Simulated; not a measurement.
## C₃H₈N (charge +1), SMILES C=CC[NH3+]: energies of removing a hydrogen, step by step

Program: an electronic-structure code through its Python package.

At the Python prompt:
```pycon
>>> import dft
>>> from ase import Atoms
>>> BASIS = "def2-SVP"
>>> FUNCTIONAL = "CAM-B3LYP"
>>> def energy_of(molecule, charge=0, unpaired=0):
...     calc = (
...         molecule.calculation()
...         .basis(gaussian=BASIS)
...         .functional(FUNCTIONAL)
...     )
...     if charge:
...         calc = calc.charge(charge)
...     if unpaired:
...         calc = calc.spin("collinear", total=unpaired)
...     return calc.run(threads=1).report["free_energy_ev"]
...
>>> def without(molecule, index):
...     rest = dft.Crystal.molecule()
...     for i, site in enumerate(molecule.cartesian_sites):
...         if i != index:
...             rest = rest.atom(site.symbol, site.position_ang)
...     return rest
...
>>> atoms = Atoms(["C", "C", "C", "N", "H", "H", "H", "H", "H", "H", "H", "H"], positions=[
...     (1.809, 0.241, 0.5728),
...     (0.6511, 0.7218, 0.0995),
...     (-0.306, -0.0532, -0.7372),
...     (-1.4465, -0.5098, 0.0761),
...     (2.1475, -0.7754, 0.3878),
...     (2.4755, 0.8739, 1.1572),
...     (0.4057, 1.7635, 0.3056),
...     (-0.7075, 0.5622, -1.5476),
...     (0.1509, -0.9494, -1.1687),
...     (-1.1159, -1.0898, 0.8572),
...     (-2.104, -1.069, -0.4792),
...     (-1.9596, 0.2841, 0.4763),
... ])
>>> molecule = dft.Crystal.molecule_from_ase(atoms)
>>> whole = energy_of(molecule, 1)
>>> hydrogen = energy_of(dft.Crystal.molecule().atom("H", (0, 0, 0)), 0, 1)
>>> print(f"E(molecule) = {whole:.5f} eV, E(H) = {hydrogen:.5f} eV")
E(molecule) = -4717.95602 eV, E(H) = -13.54842 eV
>>> for index in [5, 6, 8]:
...     radical = energy_of(without(molecule, index), 1, 1)
...     print(f"H{index}: homolysis {96.485332 * (radical + hydrogen - whole):.1f} kJ/mol")
...
H5: homolysis 514.5 kJ/mol
H6: homolysis 498.3 kJ/mol
H8: homolysis 486.5 kJ/mol
```

Caveats:
- Total energies depend on the basis set; only differences at equal settings carry meaning.
- The geometry is a force-field or estimated start, not a minimum of this method, and the basis set is short of its limit. All parts are taken at fixed geometry, without zero-point energy.
- Hardware and time: 17 s on 1 thread of Arm Neoverse V1, with other jobs on the host, peak memory 0.3 GiB.
